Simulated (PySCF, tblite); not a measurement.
# F2GeH6O2Si2, a cluster model of a defect (Si site with back bonds O, O, [H]): infrared bands, NMR shifts and core binding energies, part 2 of 2

tblite 0.8.0 and PySCF 2.14.0. Atoms count from 0, parts from 1. The steps go on from the part before.

### Step 5. Core-electron binding energies: SCAN, X2C

The job: settings as JSON, then the geometry in Å.

```
{"job": {"kind": "xps", "holes": 4}, "charge": 0, "multiplicity": 1}
Si    -1.241704    -1.412516     0.160127
O     -2.530096    -0.902462    -0.683110
O     -0.423021    -2.438846    -0.787290
Ge     0.279032     0.401597     0.434255
Si     2.195933     1.690192    -0.260927
F     -1.026187     1.717320     0.436971
F      0.540511     0.373239     2.236232
H     -1.679712    -2.036877     1.406792
H     -2.955417    -0.083989    -0.437948
H     -0.896509    -3.111808    -1.271365
H      2.297624     2.910221     0.536621
H      3.395082     0.864811    -0.091194
H      2.044465     2.029117    -1.679164
```

With the program's defaults for keys left out, this is: delta-SCF UKS SCAN, pcX-2 on the ionised atom, pcseg-1 elsewhere, spin-free X2C.

Log:

```text
ground state, core basis on atom 0 (Si), 191 functions
  cycle   1  E = -3027.87209381  |g| = 1.23e+00
  cycle   2  E = -3026.60626884  |g| = 2.86e+00
  cycle   3  E = -3028.13239413  |g| = 3.14e-01
  cycle   4  E = -3028.14622025  |g| = 1.83e-01
  cycle   5  E = -3028.15209044  |g| = 2.86e-02
  cycle   6  E = -3028.15222143  |g| = 1.84e-02
  cycle   7  E = -3028.15227725  |g| = 4.05e-03
  cycle   8  E = -3028.15228257  |g| = 1.41e-03
  cycle   9  E = -3028.15228134  |g| = 6.06e-04
  cycle  10  E = -3028.15228053  |g| = 1.05e-04
  E(ground) = -3028.30516770 Eh
hole in Si 2p of atom 0
  cycle   1  E = -3023.83773961  |g| = 1.24e+00
  cycle   2  E = -3023.45227809  |g| = 1.33e+00
  cycle   3  E = -3024.04662152  |g| = 5.03e-01
  cycle   4  E = -3024.15572693  |g| = 1.92e-01
  cycle   5  E = -3024.16412207  |g| = 9.25e-02
  cycle   6  E = -3024.16813473  |g| = 3.08e-02
  cycle   7  E = -3024.16850004  |g| = 7.36e-03
  cycle   8  E = -3024.16851950  |g| = 3.08e-03
  cycle   9  E = -3024.16852270  |g| = 1.84e-03
  cycle  10  E = -3024.16852883  |g| = 3.63e-04
  E(ion) = -3024.33209915 Eh   <S^2> = 0.7520   hole on atom = 1.003   binding energy = 108.113 eV
  2p3/2 = 107.946 eV   2p1/2 = 108.573 eV
ground state, core basis on atom 1 (O), 180 functions
  cycle   1  E = -3028.07418487  |g| = 1.02e-01
  cycle   2  E = -3028.07331203  |g| = 8.33e-02
  cycle   3  E = -3028.07403255  |g| = 5.84e-02
  cycle   4  E = -3028.07462603  |g| = 6.99e-03
  cycle   5  E = -3028.07463708  |g| = 1.97e-03
  cycle   6  E = -3028.07463854  |g| = 6.87e-04
  cycle   7  E = -3028.07463954  |g| = 9.76e-05
  E(ground) = -3028.26599747 Eh
hole in O 1s of atom 1
  cycle   1  E = -3007.44992400  |g| = 2.22e+00
  cycle   2  E = -3005.23257144  |g| = 2.60e+00
  cycle   3  E = -3007.87159229  |g| = 9.21e-01
  cycle   4  E = -3008.10793880  |g| = 6.74e-01
  cycle   5  E = -3008.24466994  |g| = 2.38e-01
  cycle   6  E = -3008.26381026  |g| = 9.06e-02
  cycle   7  E = -3008.26704903  |g| = 3.47e-02
  cycle   8  E = -3008.26747021  |g| = 1.06e-02
  cycle   9  E = -3008.26752618  |g| = 4.89e-03
  cycle  10  E = -3008.26753302  |g| = 1.56e-03
  cycle  11  E = -3008.26753647  |g| = 4.54e-04
  E(ion) = -3008.45976745 Eh   <S^2> = 0.7614   hole on atom = 1.000   binding energy = 538.955 eV
ground state, core basis on atom 2 (O), 180 functions
  cycle   1  E = -3028.07330090  |g| = 1.25e-01
  cycle   2  E = -3028.06995091  |g| = 1.60e-01
  cycle   3  E = -3028.07435187  |g| = 4.09e-02
  cycle   4  E = -3028.07465215  |g| = 7.53e-03
  cycle   5  E = -3028.07465988  |g| = 3.30e-03
  cycle   6  E = -3028.07466472  |g| = 5.60e-04
  cycle   7  E = -3028.07466454  |g| = 1.59e-04
  E(ground) = -3028.26625796 Eh
hole in O 1s of atom 2
  cycle   1  E = -3007.44955999  |g| = 2.22e+00
  cycle   2  E = -3005.32302774  |g| = 2.56e+00
  cycle   3  E = -3007.89384755  |g| = 9.17e-01
  cycle   4  E = -3008.14264675  |g| = 5.86e-01
  cycle   5  E = -3008.24413374  |g| = 1.97e-01
  cycle   6  E = -3008.25881094  |g| = 5.16e-02
  cycle   7  E = -3008.26026133  |g| = 2.09e-02
  cycle   8  E = -3008.26038320  |g| = 1.16e-02
  cycle   9  E = -3008.26043570  |g| = 1.75e-03
  cycle  10  E = -3008.26043895  |g| = 7.59e-04
  cycle  11  E = -3008.26044015  |g| = 2.81e-04
  E(ion) = -3008.45324837 Eh   <S^2> = 0.7612   hole on atom = 1.000   binding energy = 539.139 eV
ground state, core basis on atom 4 (Si), 191 functions
  cycle   1  E = -3028.13151715  |g| = 2.94e-01
  cycle   2  E = -3028.12967492  |g| = 1.26e-01
  cycle   3  E = -3028.12810860  |g| = 1.54e-01
  cycle   4  E = -3028.13250922  |g| = 9.86e-03
  cycle   5  E = -3028.13251486  |g| = 4.95e-03
  cycle   6  E = -3028.13252027  |g| = 5.55e-04
  cycle   7  E = -3028.13251996  |g| = 3.95e-04
  E(ground) = -3028.28573257 Eh
hole in Si 2p of atom 4
  cycle   1  E = -3023.84063762  |g| = 1.23e+00
  cycle   2  E = -3023.39398647  |g| = 1.27e+00
  cycle   3  E = -3024.03859171  |g| = 5.05e-01
  cycle   4  E = -3024.16600663  |g| = 2.10e-01
  cycle   5  E = -3024.17447060  |g| = 1.07e-01
  cycle   6  E = -3024.18138175  |g| = 2.41e-02
  cycle   7  E = -3024.18160148  |g| = 1.25e-02
  cycle   8  E = -3024.18165633  |g| = 3.78e-03
  cycle   9  E = -3024.18166109  |g| = 1.73e-03
  cycle  10  E = -3024.18166266  |g| = 7.18e-04
  cycle  11  E = -3024.18166243  |g| = 3.83e-04
  E(ion) = -3024.34655091 Eh   <S^2> = 0.7542   hole on atom = 1.002   binding energy = 107.191 eV
  2p3/2 = 106.965 eV   2p1/2 = 107.588 eV
```

Run time: 2.1 min. Hardware: 1 thread of AMD EPYC, shared host; peak memory 0.58 GiB.

Binding energies by hole, beside the orbital energy of the ground state; the difference holds orbital relaxation and, for a density functional, its self-interaction error:

| hole | stands for | environment | ΔSCF (eV; 2p as the shell's mean) | −ε (eV) | ⟨S²⟩ |
| --- | --- | --- | --- | --- | --- |
| Si2p on Si0 | Si0 | silicon bonded to Ge, 2 O, H | 108.16 | 97.5 | 0.752 |
| O1s on O1 | O1 | oxygen bonded to Si, H | 538.95 | 517.2 | 0.761 |
| O1s on O2 | O2 | oxygen bonded to Si, H | 539.14 | 517.2 | 0.761 |
| Si2p on Si4 | Si4 | silicon bonded to Ge, 3 H | 107.17 | 96.8 | 0.754 |

With the spin-orbit splitting: Si0 2p3/2 107.95, 2p1/2 108.57 eV; Si4 2p3/2 106.96, 2p1/2 107.59 eV. The table gives each 2p level as the mean over the whole 2p shell (two parts 2p3/2, one part 2p1/2), which differs a little from the single hole in the log.

### Step 6. NMR shieldings: BHandHLYP/6-31G* in tetrahydrofuran

The job, as its differences from that of step 5:

```diff
@@ -1,2 +1,2 @@
-{"job": {"kind": "xps", "holes": 4}, "charge": 0, "multiplicity": 1}
+{"job": {"kind": "nmr", "xc": "BHandHLYP", "basis": "6-31G*", "pop": false, "solvent": "tetrahydrofuran"}, "charge": 0, "multiplicity": 1}
 Si    -1.241704    -1.412516     0.160127
```

Method: GIAO BHandHLYP/6-31G* NMR shielding, non-relativistic, IEF-PCM tetrahydrofuran.

Log:

```text
coarse grid: 56032 points
cycle   1  E = -3009.1229059112  dE = -1.809e-01  |g| = 1.218e+00  |ddm| = 3.287e+00
cycle   2  E = -3009.0066607484  dE =  1.162e-01  |g| = 1.517e+00  |ddm| = 2.574e+00
cycle   3  E = -3009.3937611357  dE = -3.871e-01  |g| = 7.211e-02  |ddm| = 1.559e+00
cycle   4  E = -3009.3944107090  dE = -6.496e-04  |g| = 5.003e-02  |ddm| = 1.146e-01
cycle   5  E = -3009.3948563644  dE = -4.457e-04  |g| = 4.756e-03  |ddm| = 4.643e-02
cycle   6  E = -3009.3948629452  dE = -6.581e-06  |g| = 1.191e-03  |ddm| = 7.674e-03
final grid: 114752 points
cycle   7  E = -3009.3948336590  dE = -3.000e-07  |g| = 1.021e-03  |ddm| = 2.369e-03
cycle   8  E = -3009.3948336799  dE = -2.083e-08  |g| = 1.002e-03  |ddm| = 1.844e-03
cycle   9  E = -3009.3948338119  dE = -1.320e-07  |g| = 1.033e-04  |ddm| = 8.417e-04
cycle  10  E = -3009.3948338141  dE = -2.218e-09  |g| = 3.299e-05  |ddm| = 1.301e-04
cycle  11  E = -3009.3948338145  dE = -3.938e-10  |g| = 9.004e-06  |ddm| = 7.325e-05
converged SCF energy = -3009.3948338145

GIAO shielding tensors (ppm)
atom      isotropic    diamagn.    paramagn.     s11        s22        s33       span
  0 Si     434.044     878.052    -444.008    427.015    432.530    442.588     15.574
  1 O      294.816     392.776     -97.960    262.267    309.002    313.178     50.911
  2 O      300.161     391.890     -91.729    261.632    310.366    328.484     66.852
  3 Ge    1429.116    2755.564   -1326.449   1266.745   1324.846   1695.756    429.010
  4 Si     483.772     880.716    -396.945    464.290    485.499    501.526     37.236
  5 F      358.978     471.888    -112.910    189.131    381.800    506.004    316.873
  6 F      355.918     468.993    -113.075    188.869    372.770    506.115    317.246
  7 H       26.794      29.234      -2.440     23.518     24.293     32.572      9.054
  8 H       29.728      28.782       0.946     21.194     26.146     41.844     20.651
  9 H       29.722      26.381       3.342     21.684     24.403     43.079     21.395
 10 H       28.487      29.575      -1.088     25.029     26.802     33.628      8.599
 11 H       28.647      30.108      -1.461     25.190     26.746     34.003      8.813
 12 H       28.615      30.642      -2.027     25.158     26.864     33.822      8.664
```

Run time: 42 s. Hardware: 1 thread of AMD EPYC, shared host; peak memory 0.88 GiB.

In short: σ Si0 434.0, Si4 483.8, O1 294.8, O2 300.2, H7 26.79, H10 28.49 ppm.

### Step 7. Side by side: NMR shifts

Isotropic shieldings (ppm) of some atoms, chosen among heavy atoms and hydrogens apart, with basis size and wall time:

| run | H7 | H10 | Si0 | Si4 | Ge3 | F6 | F5 | functions | time |
| --- | --- | --- | --- | --- | --- | --- | --- | --- | --- |
| PBE0/pcSseg-1 | 25.88 | 27.53 | 363.5 | 440.0 | 1194 | 305.6 | 311.4 | 187 | 67 s |
| BHandHLYP/6-31G* in tetrahydrofuran | 26.79 | 28.49 | 434.0 | 483.8 | 1429 | 355.9 | 359.0 | 136 | 42 s |

### Step 8. Summary of results

The summary covers parts 1 to 2.

```
                                      quantity                                   value
     strongest single infrared mode (GFN2-xTB)                                631 cm⁻¹
    $^{1}$H shifts against TMS (PBE0/pcSseg-1)  5.84, 4.19, 3.91, 3.91, 2.71, 2.24 ppm
  $^{29}$Si shifts against TMS (PBE0/pcSseg-1)                        -14.4, -90.9 ppm
   $^{17}$O shifts against H2O (PBE0/pcSseg-1)                          58.0, 50.7 ppm
$^{73}$Ge shifts against GeMe4 (PBE0/pcSseg-1)                                 137 ppm
 $^{19}$F shifts against CFCl3 (PBE0/pcSseg-1)                      -134.6, -140.4 ppm
             Si2p binding energies, SCAN/pcX-2               Si0 108.16, Si4 107.17 eV
              O1s binding energies, SCAN/pcX-2                 O2 539.14, O1 538.95 eV
                 range of the shielding of Ge3                        1194 to 1429 ppm
```

No mode is imaginary at GFN2-xTB; the softest lies at 28 cm⁻¹. The Si2p levels kept as sound span 0.98 eV, from Si4 (silicon bonded to Ge, 3 H) up to Si0 (silicon bonded to Ge, 2 O, H). The O1s levels kept as sound span 0.18 eV, from O1 (oxygen bonded to Si, H) up to O2 (oxygen bonded to Si, H). Across the 2 runs the shielding of Ge3 moves most, between 1194 (PBE0/pcSseg-1) and 1429 ppm (BHandHLYP/6-31G* in tetrahydrofuran). Spin-orbit coupling is left out, which matters for shieldings and couplings at and beside the heavy atoms. A capped cluster stands for the solid here, so long-range fields and strain are missing, and bands or shifts of the capping hydrogens have no counterpart in it.
